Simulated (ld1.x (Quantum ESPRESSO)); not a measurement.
# Eu, ultrasoft: a sweep of the radius of the model core

Aim: generate and test one potential in full, then change the radius of the model core and see what happens to hardness, ghosts and transferability.

Program: ld1.x (Quantum ESPRESSO) 7.5. Reference atom: PBE, scalar-relativistic, spherical and spin-unpolarised. All values are calculated.

**1. Starting point**

Typed settings, in words:

```
element                 : europium (Eu, Z = 63)
type                    : ultrasoft
frozen core             : [Kr] 4d10
valence charge          : 17
reference configuration : 4f7 5s2 5p6 5d0 6s2 6p0
partial waves           : 5s (bound): rcut 1.75, rcutus 2.05 bohr; 6s (bound): rcut 1.75, rcutus 2.05 bohr; 5p (bound): rcut 2.40, rcutus 2.95 bohr; 6p (bound, empty): rcut 2.40, rcutus 2.95 bohr; 5d (bound, empty): rcut 2.25, rcutus 2.65 bohr; 5d channel at 1.8 Ry: rcut 2.25, rcutus 2.65 bohr; 4f (bound): rcut 1.20, rcutus 1.45 bohr; 4f channel at 1 Ry: rcut 1.20, rcutus 1.45 bohr
local potential         : all-electron potential smoothed inside 2.55 bohr (lloc = -1)
core correction         : not asked for
augmentation charge     : PSQ, radius 0.95 bohr
```

The outer shells as boxes (Hund's rule for the drawing; the calculation is spin-unpolarised):

```
[Kr] core
4d [↑↓][↑↓][↑↓][↑↓][↑↓]
4f [↑ ][↑ ][↑ ][↑ ][↑ ][↑ ][↑ ]
5s [↑↓]
5p [↑↓][↑↓][↑↓]
5d [  ][  ][  ][  ][  ]
6s [↑↓]
6p [  ][  ][  ]
```

An earlier all-electron run gives the scale for the radii.

All-electron outer shells of the reference configuration (PBE, scalar-relativistic, ld1.x):

```tsv
shell	level (eV)	outermost node (bohr)	outermost maximum (bohr)
4p	-258.32	0.30	0.55
4d	-134.83	0.27	0.57
5s	-44.66	0.67	1.23
5p	-23.77	0.72	1.41
6s	-3.62	1.67	3.60
4f	-2.72	–	0.60
5d	-1.56	0.82	2.16
6p	-1.20	2.02	4.93
```

**2. The first potential**

Input file Eu.in:

```
 &input
   title='Eu', zed=63., rel=1, dft='PBE', iswitch=3,
   config='[Xe] 4f7 5d0 6s2 6p0',
   nld=4, rlderiv=3.20, eminld=-5.0, emaxld=5.0, deld=0.02
 /
 &inputp
   pseudotype=3, tm=.true., lloc=-1, rcloc=2.55,
   nlcc=.false.,
   which_augfun='PSQ', rmatch_augfun=0.95,
   file_pseudopw='Eu.UPF', file_wfcaegen='ae.wfc', file_wfcncgen='nc.wfc', file_beta='beta', file_chi='chi', file_wfcusgen='us.wfc'
 /
8
5S  1  0   2.00   0.00  1.75  2.05  0.0
6S  2  0   2.00   0.00  1.75  2.05  0.0
5P  2  1   6.00   0.00  2.40  2.95  0.0
6P  3  1   0.00   0.00  2.40  2.95  0.0
5D  3  2   0.00   0.00  2.25  2.65  0.0
5D  3  2   0.00   1.80  2.25  2.65  0.0
4F  4  3   7.00   0.00  1.20  1.45  0.0
4F  4  3   0.00   1.00  1.20  1.45  0.0
 &test
   configts(1)='4f7 5s2 5p6 5d0 6s2 6p0'
 /
```

The run is started by

```console
$ ld1.x < Eu.in > Eu.out
```

The output, Eu.out (without the banner and most projector matrices):

```text
     Program LD1 v.7.5
     --------------------------- All-electron run ----------------------------

     Eu
     scalar relativistic calculation

     atomic number is 63.00
     dft =PBE   lsd =0 sic =0 latt =0  beta=0.20 tr2=1.0E-14
     Exchange-correlation= PBE
                           (   1   4   3   4   0   0   0)
     mesh =1261 r(mesh) = 100.16965 a.u. xmin = -7.00 dx = 0.01250
     1 Ry =  13.60569312 eV, c = 137.03599908

     n l     nl                  e(Ry)          e(Ha)          e(eV)
     1 0     1S 1( 2.00)     -3555.2366     -1777.6183    -48371.4578
     2 0     2S 1( 2.00)      -583.8115      -291.9057     -7943.1601
     2 1     2P 1( 6.00)      -520.1192      -260.0596     -7076.5819
     3 0     3S 1( 2.00)      -128.4701       -64.2351     -1747.9252
     3 1     3P 1( 6.00)      -108.6520       -54.3260     -1478.2859
     4 0     4S 1( 2.00)       -25.5039       -12.7520      -346.9986
     4 1     4P 1( 6.00)       -18.9862        -9.4931      -258.3200
     3 2     3D 1(10.00)       -82.1721       -41.0860     -1118.0082
     5 0     5S 1( 2.00)        -3.2828        -1.6414       -44.6643
     5 1     5P 1( 6.00)        -1.7473        -0.8736       -23.7732
     4 2     4D 1(10.00)        -9.9095        -4.9548      -134.8257
     4 3     4F 1( 7.00)        -0.1997        -0.0998        -2.7164
     5 2     5D 1( 0.00)        -0.1144        -0.0572        -1.5568
     6 0     6S 1( 2.00)        -0.2663        -0.1331        -3.6226
     6 1     6P 1( 0.00)        -0.0879        -0.0440        -1.1962

     final scf error:  9.8E-15 reached in  29 iterations

     Etot =  -21688.134426 Ry,  -10844.067213 Ha, -295082.101417 eV

     Ekin =   23237.148938 Ry,   11618.574469 Ha,  316157.517498 eV
     Encl =  -52865.583343 Ry,  -26432.791671 Ha, -719272.903730 eV
     Eh   =    8424.299129 Ry,    4212.149564 Ha,  114618.428722 eV
     Exc  =    -483.999150 Ry,    -241.999575 Ha,   -6585.143907 eV

     normalization and overlap integrals

     s(1S/1S) =  1.000000  <r> =   0.0223  <r2> =    0.0007  r(max) =   0.0142
     s(2S/2S) =  1.000000  <r> =   0.0951  <r2> =    0.0107  r(max) =   0.0806
     s(2P/2P) =  1.000000  <r> =   0.0839  <r2> =    0.0086  r(max) =   0.0652
     s(3S/3S) =  1.000000  <r> =   0.2495  <r2> =    0.0711  r(max) =   0.2275
     s(3P/3P) =  1.000000  <r> =   0.2480  <r2> =    0.0713  r(max) =   0.2247
     s(4S/4S) =  1.000000  <r> =   0.5660  <r2> =    0.3615  r(max) =   0.5256
     s(4P/4P) =  1.000000  <r> =   0.5994  <r2> =    0.4086  r(max) =   0.5526
     s(3D/3D) =  1.000000  <r> =   0.2259  <r2> =    0.0600  r(max) =   0.1839
     s(5S/5S) =  1.000000  <r> =   1.3808  <r2> =    2.1470  r(max) =   1.2298
     s(5P/5P) =  1.000000  <r> =   1.6302  <r2> =    3.0277  r(max) =   1.4111
     s(4D/4D) =  1.000000  <r> =   0.6541  <r2> =    0.4967  r(max) =   0.5737
     s(4F/4F) =  1.000000  <r> =   0.9778  <r2> =    1.3493  r(max) =   0.5956
     s(5D/5D) =  1.000000  <r> =   3.3753  <r2> =   14.4915  r(max) =   2.1584
     s(6S/6S) =  1.000000  <r> =   4.2666  <r2> =   20.7166  r(max) =   3.6034
     s(6P/6P) =  1.000000  <r> =   6.0331  <r2> =   41.9713  r(max) =   4.9252

     ------------------------ End of All-electron run ------------------------

     --------------------- Generating US pseudopotential ---------------------

      Generating local potential from pseudized AE potential:
      Matching radius rcloc =   2.5500

      Local pseudo, rcloc= 2.539 Estimated cut-off energy=     3.88 Ry
      Wfc-us  5S rcutus= 2.028  Estimated cut-off energy=    13.08 Ry
      Wfc-us  6S rcutus= 2.028  Estimated cut-off energy=    25.52 Ry
      Wfc-us  5P rcutus= 2.950  Estimated cut-off energy=    10.02 Ry
      Wfc-us  6P rcutus= 2.950  Estimated cut-off energy=    18.78 Ry
      Wfc-us  5D rcutus= 2.669  Estimated cut-off energy=    15.79 Ry
      Wfc-us  5D rcutus= 2.669  Estimated cut-off energy=    27.94 Ry
      Wfc-us  4F rcutus= 1.465  Estimated cut-off energy=    73.89 Ry
      Wfc-us  4F rcutus= 1.465  Estimated cut-off energy=   110.46 Ry

     Q pseudized with Bessel functions
     Expected ecutrho=     620.5704 due to l1=  3   l2=  3

     ------------------- End of pseudopotential generation -------------------

     [... the all-electron block is printed once more ...]


     Computing logarithmic derivative in   3.19995
     Computing logarithmic derivative in   3.19995
     Computing the partial wave expansion
     R is outside the sphere for l=    0 j= 0.00
     R is outside the sphere for l=    0 j= 0.00
     R is outside the sphere for l=    1 j= 0.00
     R is outside the sphere for l=    1 j= 0.00
     R is outside the sphere for l=    2 j= 0.00
     R is outside the sphere for l=    2 j= 0.00
     R is outside the sphere for l=    3 j= 0.00
     R is outside the sphere for l=    3 j= 0.00

     ---------------------- Testing the pseudopotential ----------------------

     Eu
     scalar relativistic calculation

     atomic number is 63.00   valence charge is 17.00
     dft =PBE   lsd =0 sic =0 latt =0  beta=0.20 tr2=1.0E-14
     mesh =1261 r(mesh) = 100.16965 xmin = -7.00 dx = 0.01250

     n l     nl             e AE (Ry)        e PS (Ry)    De AE-PS (Ry)
     4 3     4F   1( 7.00)       -0.19965       -0.19967        0.00002
     1 0     5S   1( 2.00)       -3.28277       -3.28284        0.00007
     2 1     5P   1( 6.00)       -1.74730       -1.74733        0.00003
     3 2     5D   1( 0.00)       -0.11443       -0.11445        0.00002
     2 0     6S   1( 2.00)       -0.26626       -0.26627        0.00001
     3 1     6P   1( 0.00)       -0.08792       -0.08792        0.00000

     eps = 9.7E-15  iter = 10

     Etot =  -21688.134426 Ry,  -10844.067213 Ha, -295082.101417 eV
     Etotps =  -191.748571 Ry,     -95.874286 Ha,   -2608.872218 eV

     Ekin =      49.206846 Ry,      24.603423 Ha,     669.493250 eV
     Encl =    -399.604428 Ry,    -199.802214 Ha,   -5436.895222 eV
     Ehrt =     179.225431 Ry,      89.612715 Ha,    2438.486211 eV
     Ecxc =     -21.342571 Ry,     -10.671286 Ha,    -290.380472 eV
     Epseu=       0.766151 Ry,       0.383075 Ha,      10.424015 eV

     ---------------------- End of pseudopotential test ----------------------
```

Run time: 6.3 s. Hardware: 1 thread, shared host. This counts the later configuration tests of the new file too.

All-electron and pseudo partial waves u(r) = r·R(r), from the program's wave files:

| r (bohr) | 4f AE | 4f PS |
| --- | --- | --- |
| 0.148 | 0.1816 | 0.0017 |
| 0.295 | 0.6457 | 0.0247 |
| 0.443 | 0.9460 | 0.1046 |
| 0.590 | 1.0262 | 0.2544 |
| 0.738 | 0.9817 | 0.4441 |
| 0.885 | 0.8889 | 0.6058 |
| 1.033 | 0.7848 | 0.6843 |
| 1.180 | 0.6864 | 0.6685 |
| 1.328 | 0.5972 | 0.5970 |
| 1.475 | 0.5195 | 0.5195 |
| 1.623 | 0.4517 | 0.4517 |
| 1.770 | 0.3937 | 0.3937 |
| 1.918 | 0.3437 | 0.3437 |
| 2.065 | 0.3011 | 0.3011 |
| 2.213 | 0.2644 | 0.2644 |
| 2.360 | 0.2331 | 0.2331 |
| 2.508 | 0.2061 | 0.2061 |
| 2.655 | 0.1830 | 0.1830 |
| 2.802 | 0.1630 | 0.1630 |
| 2.950 | 0.1456 | 0.1456 |
| 3.098 | 0.1306 | 0.1306 |
| 3.245 | 0.1175 | 0.1175 |
| 3.393 | 0.1060 | 0.1060 |
| 3.540 | 0.0960 | 0.0960 |
| 3.688 | 0.0870 | 0.0870 |
| 3.835 | 0.0791 | 0.0791 |

**3. Testing the new file in other configurations**

Input file Eu.test.in:

```
 &input
   title='Eu', zed=63., rel=1, dft='PBE', iswitch=2,
   config='[Xe] 4f7 5d0 6s2 6p0'
 /
 &test
   file_pseudo='Eu.UPF', nconf=8,
   configts(1)='4f7 5s2 5p6 5d0 6s2 6p0',
   configts(2)='4f7 5s2 5p6 5d0 6s1 6p0',
   configts(3)='4f7 5s2 5p6 5d0 6s0 6p0',
   configts(4)='4f6 5s2 5p6 5d0 6s0 6p0',
   configts(5)='4f7 5s2 5p6 5d1 6s1 6p0',
   configts(6)='4f7 5s2 5p6 5d0 6s1.5 6p0',
   configts(7)='4f6 5s2 5p6 5d1 6s1 6p0',
   configts(8)='4f7 5s2 5p6 5d1 6s0 6p0'
 /
```

The run is started by

```console
$ ld1.x < Eu.test.in > Eu.test.out
```

Eu.test.out, the pseudopotential blocks:

```text
     ---------------------- Testing the pseudopotential ----------------------

     Eu
     scalar relativistic calculation

     atomic number is 63.00   valence charge is 17.00
     dft =PBE   lsd =0 sic =0 latt =0  beta=0.20 tr2=1.0E-14
     mesh =1261 r(mesh) = 100.16965 xmin = -7.00 dx = 0.01250

     n l     nl             e AE (Ry)        e PS (Ry)    De AE-PS (Ry)
     4 3     4F   1( 7.00)       -0.19965       -0.19967        0.00002
     1 0     5S   1( 2.00)       -3.28277       -3.28284        0.00007
     2 1     5P   1( 6.00)       -1.74730       -1.74733        0.00003
     3 2     5D   1( 0.00)       -0.11443       -0.11445        0.00002
     2 0     6S   1( 2.00)       -0.26626       -0.26627        0.00001
     3 1     6P   1( 0.00)       -0.08792       -0.08792        0.00000

     eps = 9.8E-15  iter = 10

     Etot =  -21688.134427 Ry,  -10844.067213 Ha, -295082.101418 eV
     Etotps =  -191.748571 Ry,     -95.874286 Ha,   -2608.872220 eV

     Ekin =      49.206846 Ry,      24.603423 Ha,     669.493248 eV
     Encl =    -399.604428 Ry,    -199.802214 Ha,   -5436.895223 eV
     Ehrt =     179.225431 Ry,      89.612715 Ha,    2438.486211 eV
     Ecxc =     -21.342571 Ry,     -10.671286 Ha,    -290.380472 eV
     Epseu=       0.766151 Ry,       0.383075 Ha,      10.424015 eV

     ---------------------- End of pseudopotential test ----------------------

     ---------------------- Testing the pseudopotential ----------------------

     Eu
     scalar relativistic calculation

     atomic number is 63.00   valence charge is 17.00
     dft =PBE   lsd =0 sic =0 latt =0  beta=0.20 tr2=1.0E-14
     mesh =1261 r(mesh) = 100.16965 xmin = -7.00 dx = 0.01250

     n l     nl             e AE (Ry)        e PS (Ry)    De AE-PS (Ry)
     4 3     4F   1( 7.00)       -0.65419       -0.65485        0.00066
     1 0     5S   1( 2.00)       -3.74202       -3.74203        0.00001
     2 1     5P   1( 6.00)       -2.20537       -2.20547        0.00009
     3 2     5D   1( 0.00)       -0.52385       -0.52406        0.00021
     2 0     6S   1( 1.00)       -0.62670       -0.62668       -0.00002
     3 1     6P   1( 0.00)       -0.39243       -0.40637        0.01394  !

     eps = 6.7E-15  iter = 16

     Etot =  -21687.692061 Ry,  -10843.846031 Ha, -295076.082731 eV
     Etotps =  -191.306035 Ry,     -95.653018 Ha,   -2602.851209 eV
     dEtot_ae =       0.442365 Ry
     dEtot_ps =       0.442536 Ry,   Delta E=      -0.000171 Ry

     Ekin =      48.809553 Ry,      24.404776 Ha,     664.087795 eV
     Encl =    -391.820976 Ry,    -195.910488 Ha,   -5330.995958 eV
     Ehrt =     171.747932 Ry,      85.873966 Ha,    2336.749660 eV
     Ecxc =     -21.059532 Ry,     -10.529766 Ha,    -286.529531 eV
     Epseu=       1.016988 Ry,       0.508494 Ha,      13.836825 eV

     ---------------------- End of pseudopotential test ----------------------

     ---------------------- Testing the pseudopotential ----------------------

     Eu
     scalar relativistic calculation

     atomic number is 63.00   valence charge is 17.00
     dft =PBE   lsd =0 sic =0 latt =0  beta=0.20 tr2=1.0E-14
     mesh =1261 r(mesh) = 100.16965 xmin = -7.00 dx = 0.01250

     n l     nl             e AE (Ry)        e PS (Ry)    De AE-PS (Ry)
     4 3     4F   1( 7.00)       -1.18690       -1.19154        0.00464
     1 0     5S   1( 2.00)       -4.28010       -4.28231        0.00221
     2 1     5P   1( 6.00)       -2.73905       -2.74117        0.00211
     3 2     5D   1( 0.00)       -1.00115       -1.00289        0.00174
     2 0     6S   1( 0.00)       -1.02646       -1.02699        0.00054
     3 1     6P   1( 0.00)       -0.72712       -0.79862        0.07150  !

     eps = 6.0E-15  iter = 16

     Etot =  -21686.866256 Ry,  -10843.433128 Ha, -295064.847080 eV
     Etotps =  -190.479743 Ry,     -95.239871 Ha,   -2591.608924 eV
     dEtot_ae =       1.268170 Ry
     dEtot_ps =       1.268829 Ry,   Delta E=      -0.000658 Ry

     Ekin =      48.100162 Ry,      24.050081 Ha,     654.436048 eV
     Encl =    -382.630042 Ry,    -191.315021 Ha,   -5205.946933 eV
     Ehrt =     163.413337 Ry,      81.706668 Ha,    2223.351715 eV
     Ecxc =     -20.755410 Ry,     -10.377705 Ha,    -282.391744 eV
     Epseu=       1.392211 Ry,       0.696105 Ha,      18.941991 eV

     ---------------------- End of pseudopotential test ----------------------
```

5 tests gave no usable energy difference (4f6 5s2 5p6 5d0 6s0 6p0; 4f7 5s2 5p6 5d1 6s1 6p0; 4f7 5s2 5p6 5d0 6s1.5 6p0; 4f6 5s2 5p6 5d1 6s1 6p0; others); the test run stopped with "negative rho".

The tests as a table, with energies relative to 4f7 5s2 5p6 5d0 6s2 6p0. The frozen-core shift comes from a second all-electron run, not shown, with the core orbitals held at their reference shape; it is that run's ΔE less the relaxed one.

```csv
valence configuration,charge,ΔE all-electron (eV),error AE − PS (meV),frozen-core shift (meV)
4f7 5s2 5p6 5d0 6s1 6p0,+1,6.019,-2.3,+2.8
4f7 5s2 5p6 5d0 6s0 6p0,+2,17.254,-9.0,+7.4
```

**4. Logarithmic derivatives**

Taken from the files of the generation run. The phase is arctan(r·u′/u) with u = r·R, unwrapped, with energies in Ry. A pole is an energy at which the radial function vanishes at the test radius. The pseudo phase is shifted by a multiple of π to meet the all-electron one at the reference energy. Levels narrower than the energy grid can be missing from the poles. Left out: s, p, where the overlap operator is not positive , so their phases aren't trusted. The last column is the largest difference on the grid between −1 and +1 Ry.

```tsv
channel	radius (bohr)	reference (Ry)	poles AE	poles PS	window around the reference with phases within 0.05 rad (Ry)	largest difference near zero (rad)
d	3.20	-0.11	0.51	0.51, 4.32	below 4.1	0.001
f	3.20	-0.20	-0.17, 2.96	-0.17, 2.98	below 4.6	0.000
```

Phases (rad) along the scan:

| E (Ry) | d AE | d PS | f AE | f PS |
| --- | --- | --- | --- | --- |
| -5.00 | 1.429 | 1.429 | 1.438 | 1.438 |
| -4.48 | 1.421 | 1.421 | 1.432 | 1.432 |
| -3.96 | 1.411 | 1.411 | 1.424 | 1.424 |
| -3.44 | 1.399 | 1.398 | 1.415 | 1.415 |
| -2.92 | 1.383 | 1.382 | 1.404 | 1.404 |
| -2.40 | 1.361 | 1.361 | 1.390 | 1.390 |
| -1.88 | 1.330 | 1.329 | 1.372 | 1.372 |
| -1.36 | 1.277 | 1.276 | 1.347 | 1.347 |
| -0.84 | 1.158 | 1.157 | 1.308 | 1.308 |
| -0.32 | 0.530 | 0.529 | 1.161 | 1.160 |
| 0.20 | -1.373 | -1.373 | -1.911 | -1.911 |
| 0.72 | -1.645 | -1.646 | -2.125 | -2.125 |
| 1.24 | -1.786 | -1.786 | -2.918 | -2.918 |
| 1.76 | -1.991 | -1.991 | -4.223 | -4.223 |
| 2.28 | -2.721 | -2.737 | -4.556 | -4.555 |
| 2.80 | -4.120 | -4.161 | -4.684 | -4.682 |
| 3.32 | -4.470 | -4.506 | -4.767 | -4.764 |
| 3.84 | -4.592 | -4.634 | -4.851 | -4.844 |
| 4.36 | -4.657 | -4.718 | -4.987 | -4.963 |
| 4.88 | -4.702 | -4.809 | -5.449 | -5.293 |

**5. Cutoff and ghost test in a Bessel basis**

This step uses the generator's waves and projectors in a separate script. Basis: spherical Bessel functions vanishing at 20 bohr, q² up to the cutoff; potential fixed at the reference.

No cutoffs are read. The overlap operator is not positive in s, p (lowest eigenvalue -339.598), so the test is not defined there. The ghost test is not conclusive.

**6. Variant: radius of the model core (bohr) = 0.64**

Changes to Eu.in since step 2:

```diff
@@ -7,3 +7,3 @@
    pseudotype=3, tm=.true., lloc=-1, rcloc=2.55,
-   nlcc=.false.,
+   nlcc=.true., rcore=0.64,
    which_augfun='PSQ', rmatch_augfun=0.95,
```

The run is started by

```console
$ ld1.x < Eu.in > Eu.out
```

Output in Eu.out (without the banner and most projector matrices):

```text
     Program LD1 v.7.5
     [... all-electron run as in step 2 ...]


     --------------------- Generating US pseudopotential ---------------------

      Generating local potential from pseudized AE potential:
      Matching radius rcloc =   2.5500

      Local pseudo, rcloc= 2.539 Estimated cut-off energy=     3.88 Ry

      Computing core charge for nlcc:

       r > 0.64 : true rho core
       r < 0.64 : rho core = a sin(br)/r    a=  77.19  b=   3.72

      Integrated core pseudo-charge :  21.37
      Wfc-us  5S rcutus= 2.028  Estimated cut-off energy=    13.08 Ry
      Wfc-us  6S rcutus= 2.028  Estimated cut-off energy=    25.52 Ry
      Wfc-us  5P rcutus= 2.950  Estimated cut-off energy=    10.02 Ry
      Wfc-us  6P rcutus= 2.950  Estimated cut-off energy=    18.78 Ry
      Wfc-us  5D rcutus= 2.669  Estimated cut-off energy=    15.79 Ry
      Wfc-us  5D rcutus= 2.669  Estimated cut-off energy=    27.94 Ry
      Wfc-us  4F rcutus= 1.465  Estimated cut-off energy=    73.89 Ry
      Wfc-us  4F rcutus= 1.465  Estimated cut-off energy=   110.46 Ry

     Q pseudized with Bessel functions
     Expected ecutrho=     620.5704 due to l1=  3   l2=  3

     ------------------- End of pseudopotential generation -------------------

     [... all-electron run as in step 2 ...]


     Computing logarithmic derivative in   3.19995
     Computing logarithmic derivative in   3.19995
     Computing the partial wave expansion
     R is outside the sphere for l=    0 j= 0.00
     R is outside the sphere for l=    0 j= 0.00
     R is outside the sphere for l=    1 j= 0.00
     R is outside the sphere for l=    1 j= 0.00
     R is outside the sphere for l=    2 j= 0.00
     R is outside the sphere for l=    2 j= 0.00
     R is outside the sphere for l=    3 j= 0.00
     R is outside the sphere for l=    3 j= 0.00

     ---------------------- Testing the pseudopotential ----------------------

     Eu
     scalar relativistic calculation

     atomic number is 63.00   valence charge is 17.00
     dft =PBE   lsd =0 sic =0 latt =0  beta=0.20 tr2=1.0E-14
     mesh =1261 r(mesh) = 100.16965 xmin = -7.00 dx = 0.01250

     n l     nl             e AE (Ry)        e PS (Ry)    De AE-PS (Ry)
     4 3     4F   1( 7.00)       -0.19965       -0.19969        0.00003
     1 0     5S   1( 2.00)       -3.28277       -3.28278        0.00002
     2 1     5P   1( 6.00)       -1.74730       -1.74727       -0.00002
     3 2     5D   1( 0.00)       -0.11443       -0.11444        0.00002
     2 0     6S   1( 2.00)       -0.26626       -0.26627        0.00001
     3 1     6P   1( 0.00)       -0.08792       -0.08792        0.00000

     eps = 2.7E-15  iter =  8

     Etot =  -21688.134426 Ry,  -10844.067213 Ha, -295082.101417 eV
     Etotps =  -261.761089 Ry,    -130.880545 Ha,   -3561.441054 eV

     Ekin =      49.206795 Ry,      24.603397 Ha,     669.492551 eV
     Encl =    -390.421044 Ry,    -195.210522 Ha,   -5311.948908 eV
     Ehrt =     179.225844 Ry,      89.612922 Ha,    2438.491837 eV
     Ecxc =    -100.539024 Ry,     -50.269512 Ha,   -1367.903109 eV
     (Ecc =     -67.274256 Ry,     -33.637128 Ha,    -915.312889 eV)
     Epseu=       0.766339 Ry,       0.383170 Ha,      10.426575 eV

     ---------------------- End of pseudopotential test ----------------------
```

It took 4.3 s on 1 thread, shared host. (Generation and the later configuration tests together.)

The new file went through the configuration test as well (its log is not shown).

5 tests gave no usable energy difference (4f6 5s2 5p6 5d0 6s0 6p0; 4f7 5s2 5p6 5d1 6s1 6p0; 4f7 5s2 5p6 5d0 6s1.5 6p0; 4f6 5s2 5p6 5d1 6s1 6p0; others); the test run stopped with "negative rho".

Excitation and ionisation energies from 4f7 5s2 5p6 5d0 6s2 6p0, with the error of the potential.

| valence configuration | charge | ΔE all-electron (eV) | error AE − PS (meV) |
| --- | --- | --- | --- |
| 4f7 5s2 5p6 5d0 6s1 6p0 | +1 | 6.019 | -2.7 |
| 4f7 5s2 5p6 5d0 6s0 6p0 | +2 | 17.254 | -12 |

With this change the largest error in the tests that it solved is -12 meV (4f7 5s2 5p6 5d0 6s0 6p0) and the overlap operator is still not positive definite. The cutoff and ghost tests hold the potential at its reference, so a core or compensation setting can't move them.

(Part 1 of 2 ends here.)
